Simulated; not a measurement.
# SrCl2O4: the cost of one run

Method: DFT, levels as named, plane waves, PAW.

### 1 The system as given

It takes space group Ccce (No. 68, orthorhombic). The conventional cell has a = 5.980 Å, b = 12.752 Å, c = 5.979 Å, α = 90.00°, β = 90.00°, γ = 90.00°. Sr (site symmetry 222) has 8 O at 2.62 to 2.66 Å in its first shell of neighbours. Cl (site symmetry 2) is surrounded by 2 O at 1.57 Å. O (site symmetry 1) has 1 Cl at 1.57 Å in its first shell of neighbours.

Coordinates:

```cif
data_structure
_symmetry_space_group_name_H-M 'Ccce:1'
_symmetry_Int_Tables_number 68
_cell_length_a 5.9799
_cell_length_b 12.7519
_cell_length_c 5.9787
_cell_angle_alpha 90.000
_cell_angle_beta 90.000
_cell_angle_gamma 90.000
_cell_volume 455.91
loop_
_atom_site_label
_atom_site_type_symbol
_atom_site_symmetry_multiplicity
_atom_site_Wyckoff_symbol
_atom_site_fract_x
_atom_site_fract_y
_atom_site_fract_z
_atom_site_occupancy
Sr1 Sr 4 b 0.50000 0.00000 0.00000 1
Cl1 Cl 8 f 0.50000 0.32460 0.00000 1
O1 O 16 i 0.34430 0.39470 0.85050 1
```

### 2 Relaxation with PBE

Input file input.yaml:

```yaml
crystal:
  lattice:
    - [2.98995, -6.37595, 0.0]
    - [2.98995, 6.37595, 0.0]
    - [0.0, 0.0, 5.9787]
  atoms:
    - { symbol: Sr, position: [0.5, 0.5, 0.0] }
    - { symbol: Sr, position: [0.0, 0.0, 0.5] }
    - { symbol: Cl, position: [0.1754, 0.8246, 0.0] }
    - { symbol: Cl, position: [0.8246, 0.1754, 0.0] }
    - { symbol: Cl, position: [0.3246, 0.6754, 0.5] }
    - { symbol: Cl, position: [0.6754, 0.3246, 0.5] }
    - { symbol: O, position: [0.9496, 0.739, 0.8505] }
    - { symbol: O, position: [0.0504, 0.261, 0.8505] }
    - { symbol: O, position: [0.739, 0.9496, 0.1495] }
    - { symbol: O, position: [0.261, 0.0504, 0.1495] }
    - { symbol: O, position: [0.5504, 0.761, 0.6495] }
    - { symbol: O, position: [0.4496, 0.239, 0.6495] }
    - { symbol: O, position: [0.761, 0.5504, 0.3505] }
    - { symbol: O, position: [0.239, 0.4496, 0.3505] }
  symmetry: { tolerance: 0.0003 }
hamiltonian:
  xc: pbe
  pseudopotentials: { kind: paw, paw: { folder: soft_1 } }
basis:
  ecutwfc: 420
magnetization:
  spin_polarized: false
scf:
  occupations: { method: fermi_dirac, width: 0.02 }
kpoints:
  mp_grid: { grid: [4, 4, 4], shift: [0, 0, 0] }
output:
  forces: true
  stress: true
  eigenvalues: true
relax:
  max_steps: 60
  cell: {}
```

The run is started by

```console
$ dft run input.yaml --threads 4 --pin off --max-ram 10240MiB --backend cpu --events-out ev --progress --plain --runs-dir out
```

What time and memory should one allow on 4 threads of Intel Xeon 6975P-C (Granite Rapids), shared host?

About 69 s, with a peak of 0.86 GiB.
